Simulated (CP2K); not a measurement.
# SiH4Se (SMILES [SiH3][SeH]): PM6

What is the energy difference between two shapes of SiH4Se at PM6? 

The calculation is run with CP2K 2026.2.

5 further runs of the same task are left out: 1 that didn't finish, 4 set aside as unsound or not needed.

### Step 1. The structure to begin with

The species is SiH4Se (6 atoms), meant as a singlet with charge 0. SMILES: `[SiH3][SeH]`. Geometry: relaxed at PBE0-D4/def2-TZVP.

Bond lengths: Si1–Se2 2.279 Å, Si1–H3 1.484 Å, Si1–H4 1.483 Å, Si1–H5 1.484 Å, Se2–H6 1.469 Å. Angles: Si1–Se2–H6 93.0°, Se2–Si1–H3 111.5°, Se2–Si1–H4 104.9°, Se2–Si1–H5 111.4°, H3–Si1–H4 110.0°, H3–Si1–H5 109.1°, H4–Si1–H5 110.0°.

### Step 2. Energy and forces at PM6

Input file molecule.inp:

```
&GLOBAL
  PROJECT_NAME molecule
  RUN_TYPE ENERGY_FORCE
  PRINT_LEVEL MEDIUM
&END

&FORCE_EVAL
  METHOD Quickstep
  &DFT
    CHARGE 0
    MULTIPLICITY 1
    &QS
      METHOD PM6
      EPS_DEFAULT 1.0E-10
      &SE
        &COULOMB
          CUTOFF [angstrom] 50
          RC_RANGE [angstrom] 0
        &END
        &EXCHANGE
          CUTOFF [angstrom] 50
          RC_RANGE [angstrom] 0
        &END
      &END
    &END
    &POISSON
      PERIODIC NONE
      POISSON_SOLVER ANALYTIC
    &END
    &SCF
      SCF_GUESS ATOMIC
      EPS_SCF 1.0E-06
      MAX_SCF 40
      &OT ON
        MINIMIZER DIIS
        PRECONDITIONER FULL_SINGLE_INVERSE
      &END
      &OUTER_SCF
        EPS_SCF 1.0E-06
        MAX_SCF 10
      &END
    &END
    &PRINT
      &MOMENTS
        PERIODIC F
        REFERENCE COM
        MAX_MOMENT 1
      &END
      &MO_CUBES
        NLUMO 5
        NHOMO -1
        WRITE_CUBE F
      &END
      &HIRSHFELD OFF
      &END
    &END
  &END
  &SUBSYS
    &CELL
      ABC [angstrom] 18.5 18.9 19.1
      PERIODIC NONE
    &END
    &COORD
      Si     9.358700     9.440150     9.018600
      Se    10.502100     9.422550    10.990100
      H      7.997900    10.008850     9.184500
      H      9.266500     8.015050     8.619800
      H     10.083300    10.212450     7.978900
      H     10.454000    10.884950    11.121100
    &END
  &END
  &PRINT
    &FORCES ON
    &END
  &END
&END
```

On the command line:

```console
$ OMP_NUM_THREADS=1 cp2k.psmp molecule.inp > molecule.out
```

What it wrote:

```text
CP2K| version string:                                       CP2K version 2026.2
[...]
 GLOBAL| Method name                                                        CP2K
[...]
 GLOBAL| Run type                                                   ENERGY_FORCE
[...]
                             - Atoms:                                          6
[...]
                             - Spherical basis functions:                     17
[...]
 Number of electrons:                                                         14
[...]
     1 OT DIIS     0.80E-01    0.0     0.25757148        -8.0963119230 -8.10E+00
[...]
    11 OT DIIS     0.80E-01    0.0     0.00000085        -9.8802669690 -3.77E-11
  *** SCF run converged in    11 steps ***
  Core-core repulsion energy [eV]:                            340.64653892666962
  Core Hamiltonian energy [eV]:                              -377.87699005526213
  Two-electron integral energy [eV]:                         -463.25057194111037
  Electronic energy [eV]:                                    -609.50227602581731
  Total energy [eV]:                                         -268.85573709914775
  Atomic reference energy [eV]:                               268.78279708003811
  Heat of formation [kcal/mol]:                                -1.68203693280384
[...]
 SE_DIPOLE| Moment [Debye]          0.18686298      -1.07629784       0.16236049
 SE_DIPOLE| Derivative [a.u.]       0.00000000       0.00000000       0.00000000
 *** WARNING in qs_scf_post_se.F:140 :: Printing of MO cube files not ***
 *** implemented for Semi-Empirical method.                           ***
 ENERGY| Total FORCE_EVAL ( QS ) energy [hartree]             -9.880266969032540
 FORCES| Atomic forces [hartree/bohr]
 FORCES|   Atom     x               y               z               |f|
 FORCES|      1  2.48679309E-03  4.46786436E-04  4.41046550E-03   5.08290901E-03
 FORCES|      2  4.05229294E-03 -2.74970169E-03  6.58339388E-03   8.20506017E-03
 FORCES|      3 -1.41918610E-03  1.27385890E-03 -2.59119625E-03   3.21731311E-03
 FORCES|      4 -1.80589062E-03 -1.90713125E-03 -3.43458946E-03   4.32374783E-03
 FORCES|      5 -1.69727412E-03  1.25518873E-03 -2.45778110E-03   3.23989600E-03
 FORCES|      6 -1.61673519E-03  1.68099887E-03 -2.51029257E-03   3.42653741E-03
 FORCES| Sum     6.93889390E-17 -3.46944695E-17 -4.16333634E-17
 FORCES| Total atomic force                                       8.80446933E-17
[...]
```

Run time: 1.2 s. Hardware: 1 thread of Intel Xeon 6975P-C (Granite Rapids), shared host; peak memory 0.19 GiB.

### Step 3. The distorted shape at the same level

Input file gas.inp:

```
&GLOBAL
    PROJECT gas
    RUN_TYPE ENERGY_FORCE
    PRINT_LEVEL MEDIUM
&END GLOBAL

&FORCE_EVAL
    METHOD Quickstep
    &DFT
        CHARGE 0
        MULTIPLICITY 1
        &QS
            METHOD PM6
            EPS_DEFAULT 1.0E-10
            &SE
                &COULOMB
                    CUTOFF [angstrom] 50
                    RC_RANGE [angstrom] 0
                &END COULOMB
                &EXCHANGE
                    CUTOFF [angstrom] 50
                    RC_RANGE [angstrom] 0
                &END EXCHANGE
            &END SE
        &END QS
        &POISSON
            PERIODIC NONE
            POISSON_SOLVER ANALYTIC
        &END POISSON
        &SCF
            SCF_GUESS ATOMIC
            EPS_SCF 1.0E-06
            MAX_SCF 40
            &OT ON
                MINIMIZER DIIS
                PRECONDITIONER FULL_SINGLE_INVERSE
            &END OT
            &OUTER_SCF
                EPS_SCF 1.0E-06
                MAX_SCF 10
            &END OUTER_SCF
        &END SCF
        &PRINT
            &MOMENTS
                PERIODIC F
                REFERENCE COM
                MAX_MOMENT 1
            &END MOMENTS
            &MO_CUBES
                NLUMO 5
                NHOMO -1
                WRITE_CUBE F
            &END MO_CUBES
            &HIRSHFELD OFF
            &END HIRSHFELD
        &END PRINT
    &END DFT
    &SUBSYS
        &CELL
            ABC [angstrom] 18.5 18.9 19.1
            PERIODIC NONE
        &END CELL
        &COORD
            Si     9.405084     9.490870     9.149038
            Se    10.495046     9.365225    11.041136
            H      8.004954     9.996462     9.236584
            H      9.269526     8.021652     8.656582
            H     10.067526    10.262820     7.988614
            H     10.447346    10.878348    11.111386
        &END COORD
    &END SUBSYS
    &PRINT
        &FORCES ON
        &END FORCES
    &END PRINT
&END FORCE_EVAL
```

On the command line:

```console
$ OMP_NUM_THREADS=1 cp2k.psmp gas.inp > gas.out
```

What it wrote:

```text
CP2K| version string:                                       CP2K version 2026.2
[...]
 GLOBAL| Method name                                                        CP2K
[...]
 GLOBAL| Run type                                                   ENERGY_FORCE
[...]
                             - Atoms:                                          6
[...]
                             - Spherical basis functions:                     17
[...]
 Number of electrons:                                                         14
[...]
     1 OT DIIS     0.80E-01    0.0     0.25257081        -8.1197970770 -8.12E+00
[...]
    11 OT DIIS     0.80E-01    0.0     0.00000077        -9.8755983176 -7.48E-11
  *** SCF run converged in    11 steps ***
  Core-core repulsion energy [eV]:                            340.85038313140376
  Core Hamiltonian energy [eV]:                              -377.26779425469380
  Two-electron integral energy [eV]:                         -464.62257102122658
  Electronic energy [eV]:                                    -609.57907976530714
  Total energy [eV]:                                         -268.72869663390333
  Atomic reference energy [eV]:                               268.78279708003811
  Heat of formation [kcal/mol]:                                 1.24758602466475
[...]
 SE_DIPOLE| Moment [Debye]         -0.32871855      -1.36803067      -0.63643955
 SE_DIPOLE| Derivative [a.u.]       0.00000000       0.00000000       0.00000000
 *** WARNING in qs_scf_post_se.F:140 :: Printing of MO cube files not ***
 *** implemented for Semi-Empirical method.                           ***
 ENERGY| Total FORCE_EVAL ( QS ) energy [hartree]             -9.875598317628492
 FORCES| Atomic forces [hartree/bohr]
 FORCES|   Atom     x               y               z               |f|
 FORCES|      1 -8.02983381E-03 -1.79122008E-02 -3.68539608E-02   4.17557134E-02
 FORCES|      2  1.01067814E-02  1.89235219E-02  1.77520888E-02   2.78457065E-02
 FORCES|      3  1.54930372E-03  3.26170123E-03  1.20201292E-03   3.80576825E-03
 FORCES|      4  1.38076706E-03  1.66557482E-02  3.83478810E-03   1.71471883E-02
 FORCES|      5 -5.65098519E-03 -5.34111572E-03  1.42325158E-02   1.62180658E-02
 FORCES|      6  6.43966823E-04 -1.55876548E-02 -1.67444776E-04   1.56018497E-02
 FORCES| Sum     6.93889390E-18  0.00000000E+00 -5.55111512E-17
 FORCES| Total atomic force                                       5.59431511E-17
[...]
```

It took 1.2 s on 1 thread of Intel Xeon 6975P-C (Granite Rapids), shared host; peak memory 0.19 GiB.

### Step 4. What came out

Level: PM6.

| quantity | value |
| --- | --- |
| first shape: total energy | -9.88027 Eh |
| first shape: dipole moment | 1.10 D |
| first shape: heat of formation | -1.7 kcal/mol |
| first shape: largest force on an atom | 0.422 eV/Å |
| distorted shape: total energy | -9.87560 Eh |
| distorted shape: dipole moment | 1.54 D |
| distorted shape: heat of formation at this unrelaxed shape | 1.2 kcal/mol |
| distorted shape: largest force on an atom | 2.147 eV/Å |
| energy change with the atoms displaced | 0.127 eV |

With the atoms displaced the energy rises by 0.13 eV (2.9 kcal/mol). The first shape isn't relaxed at this level, so the change isn't measured from a minimum. The largest force (first shape) is 0.42 eV/Å: the shape isn't a stationary point for this species at this level.
